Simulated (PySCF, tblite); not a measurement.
# C₆H₁₂GeO₂: geometry, infrared bands and NMR shifts

Aim: predict the infrared bands and NMR shifts of C₆H₁₂GeO₂ (`CC#[C][GeH2][O]COCC`).

Computed with tblite 0.8.0 and PySCF 2.14.0, with density-fitted response routines of our own, on a single molecule in the gas phase. Atoms are numbered from 0 throughout.

### 1 Starting geometry

21 atoms, charge 0, multiplicity 1; geometry from: force field or distance geometry start.

Bonds of the start (Å): C0–C1 1.48, C1–C2 1.20, C2–Ge3 1.93, Ge3–O4 1.81, O4–C5 1.41, C5–O6 1.37, O6–C7 1.37, C7–C8 1.49, C0–H9 1.11, C0–H10 1.12, C0–H11 1.11, Ge3–H12 1.53, Ge3–H13 1.55, C5–H14 1.11, C5–H15 1.11, C7–H16 1.12, C7–H17 1.14, C8–H18 1.10, C8–H19 1.13, C8–H20 1.12.

### 2 Geometry optimisation with GFN2-xTB

What the job is given:

```
{"job": {"kind": "relax", "xc": "GFN2-xTB", "basis": "xTB"}, "charge": 0, "multiplicity": 1}
C      5.545300    -0.256300    -0.371300
C      4.120500     0.097700    -0.167800
C      2.976400     0.394400     0.013100
Ge     1.135000     0.885800     0.287100
O      0.105000    -0.587200     0.116400
C     -1.220100    -0.126000     0.299400
O     -2.133300    -1.145400     0.184100
C     -3.414100    -0.688100     0.381500
C     -3.877000     0.352700    -0.579600
H      6.130200    -0.165000     0.567400
H      6.027300     0.413400    -1.131500
H      5.529200    -1.295700    -0.752700
H      0.668900     1.879500    -0.783800
H      0.915400     1.394700     1.729900
H     -1.273500     0.286900     1.332700
H     -1.405000     0.729400    -0.382800
H     -3.575500    -0.369600     1.442500
H     -4.099700    -1.580900     0.235200
H     -3.833000     0.077100    -1.644900
H     -4.974100     0.544500    -0.387200
H     -3.356900     1.329700    -0.388000
```

Command:

```
OMP_NUM_THREADS=1 python probes_run.py task.json out
```

The driver reads the jobs from task.json and runs them one after another.

Output:

```text
step      E/eV     max force
  0    -787.54513    2.576
  1    -787.69505    4.122
  2    -787.78808    1.811
  3    -787.85101    0.390
  4    -787.88103    0.266
  5    -787.90421    0.308
  6    -787.91187    0.181
  7    -787.91893    0.152
  8    -787.92349    0.219
  9    -787.92903    0.203
 10    -787.93514    0.196
 11    -787.94246    0.202
 12    -787.94981    0.194
 13    -787.95750    0.212
 14    -787.96673    0.273
 15    -787.97838    0.272
 16    -787.98900    0.191
 17    -787.99572    0.167
 18    -788.00054    0.137
 19    -788.00511    0.199
 20    -788.01012    0.191
 21    -788.01477    0.146
 22    -788.01842    0.148
 23    -788.02191    0.146
 24    -788.02671    0.220
 25    -788.03297    0.253
 26    -788.03878    0.192
 27    -788.04284    0.132
 28    -788.04563    0.092
 29    -788.04767    0.116
 30    -788.04933    0.108
 31    -788.05060    0.099
 32    -788.05183    0.092
 33    -788.05349    0.099
 34    -788.05550    0.121
 35    -788.05724    0.093
 36    -788.05847    0.078
 37    -788.05952    0.073
 38    -788.06063    0.076
 39    -788.06176    0.081
 40    -788.06272    0.060
 41    -788.06362    0.065
 42    -788.06476    0.099
 43    -788.06627    0.119
 44    -788.06789    0.113
 45    -788.06933    0.088
 46    -788.07066    0.084
 47    -788.07219    0.127
 48    -788.07417    0.166
 49    -788.07663    0.150
 50    -788.07925    0.125
 51    -788.08168    0.121
 52    -788.08390    0.132
 53    -788.08616    0.149
 54    -788.08899    0.161
 55    -788.09299    0.160
 56    -788.09734    0.143
 57    -788.09982    0.136
 58    -788.10226    0.128
 59    -788.10454    0.109
 60    -788.10722    0.119
 61    -788.10922    0.134
 62    -788.11105    0.094
 63    -788.11254    0.079
 64    -788.11410    0.108
 65    -788.11592    0.178
 66    -788.11783    0.252
 67    -788.12002    0.115
 68    -788.12167    0.085
 69    -788.12310    0.105
 70    -788.12459    0.099
 71    -788.12552    0.083
 72    -788.12616    0.071
 73    -788.12664    0.060
 74    -788.12706    0.053
 75    -788.12740    0.055
 76    -788.12763    0.041
 77    -788.12797    0.047
 78    -788.12837    0.056
 79    -788.12875    0.044
 80    -788.12906    0.039
 81    -788.12933    0.037
 82    -788.12961    0.041
 83    -788.12991    0.040
 84    -788.13017    0.033
 85    -788.13040    0.034
 86    -788.13061    0.035
 87    -788.13081    0.034
 88    -788.13101    0.027
 89    -788.13123    0.043
 90    -788.13149    0.046
 91    -788.13177    0.037
 92    -788.13204    0.034
 93    -788.13227    0.035
 94    -788.13253    0.037
 95    -788.13290    0.063
 96    -788.13336    0.059
 97    -788.13385    0.103
 98    -788.13425    0.057
 99    -788.13462    0.083
100    -788.13494    0.044
101    -788.13521    0.042
102    -788.13543    0.028
103    -788.13563    0.035
104    -788.13585    0.039
105    -788.13611    0.034
106    -788.13638    0.047
107    -788.13666    0.044
108    -788.13691    0.037
109    -788.13714    0.035
110    -788.13734    0.029
111    -788.13758    0.033
112    -788.13791    0.043
113    -788.13834    0.043
114    -788.13885    0.055
115    -788.13954    0.053
116    -788.14017    0.097
117    -788.14163    0.127
118    -788.14309    0.123
119    -788.14552    0.244
120    -788.14043    0.346
121    -788.14812    0.106
122    -788.14802    0.213
123    -788.14999    0.092
124    -788.15098    0.071
125    -788.15403    0.144
126    -788.15702    0.186
127    -788.15940    0.222
128    -788.16481    0.198
129    -788.17087    0.306
130    -788.17671    0.307
131    -788.18592    0.293
132    -788.19117    0.382
133    -788.20147    0.422
134    -788.20909    0.555
135    -788.21799    0.458
136    -788.22605    0.625
137    -788.23226    0.405
138    -788.23760    0.277
139    -788.24542    0.250
140    -788.25375    0.365
141    -788.26504    0.422
142    -788.28074    0.424
143    -788.28575    0.590
144    -788.30343    0.589
145    -788.31869    0.291
146    -788.32979    0.352
147    -788.34744    0.418
148    -788.36497    0.588
149    -788.38356    0.306
150    -788.38417    0.401
151    -788.39355    0.366
152    -788.39105    0.525
153    -788.40856    0.233
154    -788.41403    0.176
155    -788.41912    0.144
156    -788.42396    0.188
157    -788.42556    0.177
158    -788.42731    0.148
159    -788.43002    0.131
160    -788.43136    0.136
161    -788.43359    0.209
162    -788.43871    0.315
163    -788.44308    0.215
164    -788.44795    0.156
165    -788.45232    0.142
166    -788.45635    0.166
167    -788.46024    0.199
168    -788.46476    0.234
169    -788.46999    0.388
170    -788.47214    0.137
171    -788.47510    0.146
172    -788.47904    0.231
173    -788.48237    0.142
174    -788.48744    0.136
175    -788.49054    0.114
176    -788.49228    0.198
177    -788.49397    0.150
178    -788.49567    0.090
179    -788.49732    0.119
180    -788.49857    0.100
181    -788.49997    0.068
182    -788.50087    0.129
183    -788.50148    0.067
184    -788.50201    0.047
185    -788.50241    0.035
186    -788.50267    0.029
187    -788.50285    0.037
188    -788.50300    0.040
189    -788.50316    0.040
190    -788.50334    0.030
191    -788.50351    0.027
192    -788.50368    0.048
193    -788.50390    0.065
194    -788.50415    0.093
195    -788.50441    0.082
196    -788.50463    0.087
197    -788.50485    0.053
198    -788.50511    0.039
199    -788.50549    0.042
200    -788.50599    0.050
201    -788.50659    0.052
202    -788.50727    0.051
203    -788.50805    0.058
204    -788.50897    0.055
205    -788.50999    0.074
206    -788.51091    0.089
207    -788.50897    0.206
208    -788.51201    0.070
209    -788.51236    0.075
210    -788.51312    0.048
211    -788.51335    0.037
212    -788.51384    0.030
213    -788.51397    0.026
214    -788.51412    0.022
215    -788.51425    0.021
216    -788.51439    0.020
217    -788.51449    0.020
218    -788.51459    0.020
219    -788.51470    0.024
220    -788.51485    0.034
221    -788.51507    0.040
222    -788.51538    0.052
223    -788.51583    0.058
224    -788.51639    0.059
225    -788.51733    0.052
226    -788.51777    0.047
227    -788.51849    0.056
228    -788.51885    0.069
229    -788.51946    0.069
230    -788.51997    0.053
231    -788.52042    0.049
232    -788.52069    0.044
233    -788.52103    0.050
234    -788.52124    0.033
235    -788.52143    0.037
236    -788.52159    0.027
237    -788.52178    0.025
238    -788.52197    0.027
239    -788.52214    0.032
240    -788.52235    0.039
241    -788.52263    0.046
242    -788.52296    0.038
243    -788.52324    0.030
244    -788.52345    0.054
245    -788.52370    0.050
246    -788.52395    0.046
247    -788.52417    0.042
248    -788.52439    0.032
249    -788.52457    0.026
250    -788.52470    0.021
251    -788.52482    0.030
252    -788.52497    0.030
253    -788.52515    0.038
254    -788.52533    0.032
255    -788.52552    0.039
256    -788.52568    0.039
257    -788.52596    0.047
258    -788.52633    0.047
259    -788.52674    0.035
260    -788.52703    0.036
261    -788.52721    0.029
262    -788.52739    0.040
263    -788.52762    0.036
264    -788.52793    0.032
265    -788.52808    0.043
266    -788.52816    0.021
267    -788.52824    0.019
268    -788.52832    0.030
269    -788.52842    0.042
270    -788.52851    0.029
271    -788.52859    0.020
272    -788.52867    0.020
273    -788.52872    0.022
274    -788.52877    0.014
275    -788.52880    0.012
276    -788.52882    0.015
277    -788.52885    0.020
278    -788.52889    0.027
279    -788.52895    0.020
280    -788.52906    0.024
281    -788.52922    0.026
282    -788.52944    0.035
283    -788.52973    0.059
284    -788.53008    0.043
285    -788.53046    0.045
286    -788.53075    0.046
287    -788.53102    0.079
288    -788.53122    0.026
289    -788.53138    0.023
290    -788.53147    0.028
291    -788.53157    0.043
292    -788.53162    0.016
293    -788.53167    0.015
294    -788.53170    0.016
295    -788.53173    0.012
296    -788.53176    0.009
```

Along the way: (not every step is listed)

| step | energy from step 0 (eV) | largest force (eV/Å) |
| --- | --- | --- |
| 0 | 0.0000 | 2.5756 |
| 1 | -0.1499 | 4.1217 |
| 2 | -0.2430 | 1.8110 |
| 3 | -0.3059 | 0.3901 |
| 4 | -0.3359 | 0.2659 |
| 5 | -0.3591 | 0.3083 |
| 6 | -0.3667 | 0.1814 |
| 7 | -0.3738 | 0.1520 |
| 8 | -0.3784 | 0.2190 |
| 36 | -0.5133 | 0.0777 |
| 64 | -0.5690 | 0.1078 |
| 92 | -0.5869 | 0.0344 |
| 120 | -0.5953 | 0.3462 |
| 148 | -0.8198 | 0.5877 |
| 176 | -0.9472 | 0.1977 |
| 204 | -0.9638 | 0.0551 |
| 232 | -0.9756 | 0.0444 |
| 260 | -0.9819 | 0.0364 |
| 288 | -0.9861 | 0.0256 |
| 291 | -0.9864 | 0.0430 |
| 292 | -0.9865 | 0.0157 |
| 293 | -0.9865 | 0.0151 |
| 294 | -0.9866 | 0.0158 |
| 295 | -0.9866 | 0.0117 |
| 296 | -0.9866 | 0.0091 |

Distances of close pairs at the start and the end, largest changes first:

```csv
bond,before (Å),after (Å),change (Å)
Ge3–H13,1.546,1.498,-0.047
O4–C5,1.415,1.368,-0.047
C8–H19,1.130,1.087,-0.044
C7–H17,1.135,1.092,-0.043
C8–H20,1.123,1.087,-0.036
O6–C7,1.374,1.410,+0.036
C7–C8,1.490,1.526,+0.036
C0–C1,1.482,1.447,-0.035
```

The next job starts from the end point, and lists it.

### 3 Harmonic vibrations with GFN2-xTB

What the job is given:

```
{"job": {"kind": "ir", "xc": "GFN2-xTB", "basis": "xTB"}, "charge": 0, "multiplicity": 1}
C      3.588844    -1.453845    -0.164076
C      2.778802    -0.256546    -0.097968
C      2.124061     0.755271    -0.058647
Ge     1.015415     2.295661     0.036052
O     -0.250558     2.101281     1.278414
C     -1.160351     1.095642     1.098377
O     -0.976938     0.570005    -0.190356
C     -1.572891    -0.683398    -0.440563
C     -3.093766    -0.621023    -0.552662
H      4.114143    -1.602027     0.778997
H      4.321132    -1.359919    -0.965632
H      2.958689    -2.321380    -0.359186
H      0.424167     2.630436    -1.301408
H      1.732780     3.450400     0.665587
H     -1.014737     0.297338     1.850719
H     -2.179594     1.503055     1.214754
H     -1.279949    -1.393447     0.346912
H     -1.139407    -1.009896    -1.388567
H     -3.381048     0.126554    -1.287701
H     -3.473229    -1.589912    -0.865921
H     -3.544485    -0.362603     0.402403
```

Output:

```text
mode    cm-1     km/mol
  1       9.4      0.01
  2      24.0      0.53
  3      40.2      0.67
  4      57.8      0.10
  5      99.4      1.02
  6     124.9      5.70
  7     133.3      6.07
  8     172.7     13.71
  9     206.4      0.96
 10     235.6     24.07
 11     310.6      0.01
 12     319.4      3.90
 13     331.0      8.49
 14     391.8     29.07
 15     412.9     33.07
 16     489.8     81.72
 17     500.3     99.03
 18     558.0     46.97
 19     653.4     11.37
 20     704.8    207.96
 21     801.4    233.34
 22     821.5     10.77
 23     938.8     13.73
 24    1016.3      1.62
 25    1017.3     55.71
 26    1017.4     13.90
 27    1062.8      0.06
 28    1079.0      8.65
 29    1091.2     35.00
 30    1126.5    246.56
 31    1132.7     29.41
 32    1172.9     54.83
 33    1225.1      1.15
 34    1268.2      9.58
 35    1337.4     16.29
 36    1354.9     17.58
 37    1381.3      2.61
 38    1398.8     11.96
 39    1449.8      6.46
 40    1450.0      7.28
 41    1459.0      0.35
 42    1484.5      3.10
 43    1496.8      2.64
 44    1514.5     12.04
 45    1966.4    259.52
 46    2023.0    465.36
 47    2306.0    156.16
 48    2777.8     99.64
 49    2837.5    109.49
 50    2871.2     54.92
 51    2974.7     16.69
 52    3003.9     18.86
 53    3005.7     17.11
 54    3011.6     22.37
 55    3043.3     34.24
 56    3047.0     18.81
 57    3048.5     21.42
```

Hardware: 1 thread of AMD EPYC 9R45, shared host.

Which atoms move in the most intense modes:

```csv
cm⁻¹,km/mol,atoms
705,208.0,"H13 66 %, H12 27 %"
801,233.3,"H12 51 %, H13 48 %"
1126,246.6,"C5 30 %, O6 22 %, O4 16 %, C7 15 %"
1966,259.5,"H12 84 %, H13 15 %"
2023,465.4,"H13 84 %, H12 15 %"
2306,156.2,"C1 54 %, C2 44 %"
2778,99.6,"H14 72 %, H15 20 %"
2838,109.5,"H15 74 %, H14 22 %"
```

### 4 Shielding tensors: PBE0/pcSseg-1

Settings changed since step 3:

```diff
@@ -1,2 +1,2 @@
-{"job": {"kind": "ir", "xc": "GFN2-xTB", "basis": "xTB"}, "charge": 0, "multiplicity": 1}
+{"job": {"kind": "nmr", "xc": "PBE0", "basis": "pcSseg-1"}, "charge": 0, "multiplicity": 1}
 C      3.588844    -1.453845    -0.164076
```

With the program's defaults for keys left out, this is: GIAO PBE0/pcSseg-1 NMR shielding, non-relativistic, gas phase.

Output:

```text
coarse grid: 78520 points
cycle   1  E = -2462.0817395086  dE =  4.813e-01  |g| = 1.244e+00  |ddm| = 4.557e+00
cycle   2  E = -2461.8816920750  dE =  2.000e-01  |g| = 1.612e+00  |ddm| = 2.013e+00
cycle   3  E = -2462.2677003867  dE = -3.860e-01  |g| = 2.397e-01  |ddm| = 1.368e+00
cycle   4  E = -2462.2771404262  dE = -9.440e-03  |g| = 8.347e-02  |ddm| = 2.246e-01
cycle   5  E = -2462.2781293225  dE = -9.889e-04  |g| = 3.166e-02  |ddm| = 7.836e-02
cycle   6  E = -2462.2783466510  dE = -2.173e-04  |g| = 9.417e-03  |ddm| = 2.676e-02
cycle   7  E = -2462.2783649201  dE = -1.827e-05  |g| = 3.320e-03  |ddm| = 8.463e-03
cycle   8  E = -2462.2783670738  dE = -2.154e-06  |g| = 6.486e-04  |ddm| = 2.599e-03
final grid: 167168 points
cycle   9  E = -2462.2784521862  dE =  4.614e-08  |g| = 1.023e-03  |ddm| = 2.536e-03
cycle  10  E = -2462.2784516879  dE =  4.983e-07  |g| = 1.862e-03  |ddm| = 1.943e-03
cycle  11  E = -2462.2784523674  dE = -6.795e-07  |g| = 2.439e-04  |ddm| = 1.305e-03
cycle  12  E = -2462.2784523811  dE = -1.368e-08  |g| = 2.560e-05  |ddm| = 1.715e-04
cycle  13  E = -2462.2784523812  dE = -1.319e-10  |g| = 7.660e-06  |ddm| = 2.635e-05
converged SCF energy = -2462.2784523812

GIAO shielding tensors (ppm)
atom      isotropic    diamagn.    paramagn.     s11        s22        s33       span
  0 C      181.077     251.973     -70.896    172.669    173.091    197.470     24.801
  1 C       76.877     273.877    -197.000    -17.841    -16.138    264.610    282.450
  2 C      101.658     270.772    -169.115     12.794     19.506    272.673    259.879
  3 Ge    1441.662    2755.412   -1313.750   1354.282   1404.432   1566.272    211.991
  4 O      276.523     402.925    -126.403    209.098    261.668    358.803    149.706
  5 C       90.528     243.769    -153.240     67.463     89.238    114.885     47.422
  6 O      247.275     406.913    -159.638    170.959    246.146    324.720    153.761
  7 C      120.139     245.541    -125.401     87.607    105.150    167.660     80.053
  8 C      169.439     249.294     -79.855    152.003    170.837    185.478     33.475
  9 H       29.663      27.091       2.572     24.598     27.794     36.596     11.998
 10 H       29.658      25.662       3.996     24.569     27.739     36.667     12.099
 11 H       29.697      33.734      -4.037     24.257     28.804     36.031     11.774
 12 H       26.476      29.939      -3.463     20.083     22.072     37.273     17.190
 13 H       27.101      27.686      -0.585     20.187     22.071     39.044     18.857
 14 H       26.832      33.280      -6.448     23.021     27.037     30.437      7.416
 15 H       26.089      30.588      -4.498     20.439     27.255     30.574     10.136
 16 H       28.017      34.535      -6.519     22.616     29.527     31.908      9.292
 17 H       27.582      34.080      -6.498     21.899     28.646     32.201     10.302
 18 H       30.401      29.877       0.524     26.531     28.784     35.889      9.358
 19 H       30.811      28.496       2.316     26.842     27.723     37.870     11.028
 20 H       30.325      30.220       0.105     25.687     29.806     35.482      9.796
```

Wall time 28 s (1 thread of AMD EPYC 9R45, shared host); peak memory 1 GiB.

The references, computed at this level on geometries of the same kind, shield at (ppm): 1H TMS 31.72, 13C TMS 186.9, 17O H2O 336.1, 73Ge GeMe4 1331. Their shielding less the atom's gives the shift. The references are single molecules in the gas phase, so shifts against H2O, NH3, PH3, H3PO4 or CFCl3 are not on the usual liquid scales and can be off by tens of ppm. Atoms listed in one row are averaged.

| atoms | environment | σ (ppm) | δ (ppm) |
| --- | --- | --- | --- |
| C1 | alkyne carbon | 76.9 | 110.0 |
| C5 | sp3 carbon bearing two oxygens | 90.5 | 96.4 |
| C2 | alkyne carbon | 101.7 | 85.3 |
| C7 | sp3 CH2 bonded to O | 120.1 | 66.8 |
| C8 | methyl carbon | 169.4 | 17.5 |
| C0 | propargylic methyl carbon | 181.1 | 5.8 |
| H14, H15 | hydrogen on an sp3 carbon bearing two oxygens | 26.46 | 5.26 |
| H12, H13 | hydrogen on a germanium bonded to C, O | 26.79 | 4.93 |
| H16, H17 | hydrogen on an sp3 CH2 bonded to O | 27.80 | 3.92 |
| H9, H10, H11 | hydrogen on a propargylic methyl carbon | 29.67 | 2.04 |
| H18, H19, H20 | hydrogen on a methyl carbon | 30.51 | 1.20 |
| Ge3 | germanium bonded to C, O, 2 H | 1442 | -111 |
| O6 | ether oxygen | 247.3 | 88.8 |
| O4 | oxygen bonded to C, Ge | 276.5 | 59.6 |

The run also stored atomic charges by several schemes (e):

```csv
atoms,Mulliken,IAO,Hirshfeld,ESP fit
C0,-0.16,-0.44,-0.09,-0.55
C1,-0.25,-0.01,-0.03,0.25
C2,-0.39,-0.36,-0.19,-0.52
Ge3,0.81,0.89,0.41,0.70
O4,-0.71,-0.61,-0.25,-0.53
C5,0.38,0.15,0.06,0.35
O6,-0.57,-0.39,-0.12,-0.31
C7,0.03,-0.05,0.01,0.14
C8,-0.31,-0.44,-0.12,-0.34
```

Mayer bond orders: C0–C1 1.16, C1–C2 2.76, C2–Ge3 0.84, Ge3–O4 0.78, O4–C5 0.98, C5–O6 0.89, O6–C7 0.90, C7–C8 1.06.

### 5 Summary of results

```
                                                              quantity                                   value
                             strongest single infrared mode (GFN2-xTB)                   2023 cm⁻¹, 465 km/mol
                                          zero-point energy (GFN2-xTB)                          101.2 kcal/mol
                                13C shifts against TMS (PBE0/pcSseg-1)  110.0, 96.4, 85.3, 66.8, 17.5, 5.8 ppm
1H shifts against TMS (PBE0/pcSseg-1, means over atoms taken as alike)        5.26, 4.93, 3.92, 2.04, 1.20 ppm
                             73Ge shifts against GeMe4 (PBE0/pcSseg-1)                                -111 ppm
                                17O shifts against H2O (PBE0/pcSseg-1)                          88.8, 59.6 ppm
```

What this shows: The optimisation took 296 steps and gained 0.987 eV; among the close pairs (by a distance rule), Ge3–H13 changed most, from 1.546 to 1.498 Å. No mode is imaginary among the 57: a minimum at this level. The strongest single mode, at 2023 cm⁻¹, moves mainly H13. GFN2-xTB is a fitted tight-binding method: band positions and strengths are rough. Its intensities can rank the bands wrongly. The most deshielded hydrogen is H14, H15 (mean) (hydrogen on an sp3 carbon bearing two oxygens), at 5.26 ppm: its carbon carries O, which withdraws density. At PBE0/pcSseg-1: Shielding is most anisotropic at C1 (span 282 ppm, paramagnetic term -197 ppm). Spin-orbit coupling is left out, which matters for shieldings and couplings at and beside the heavy atoms.
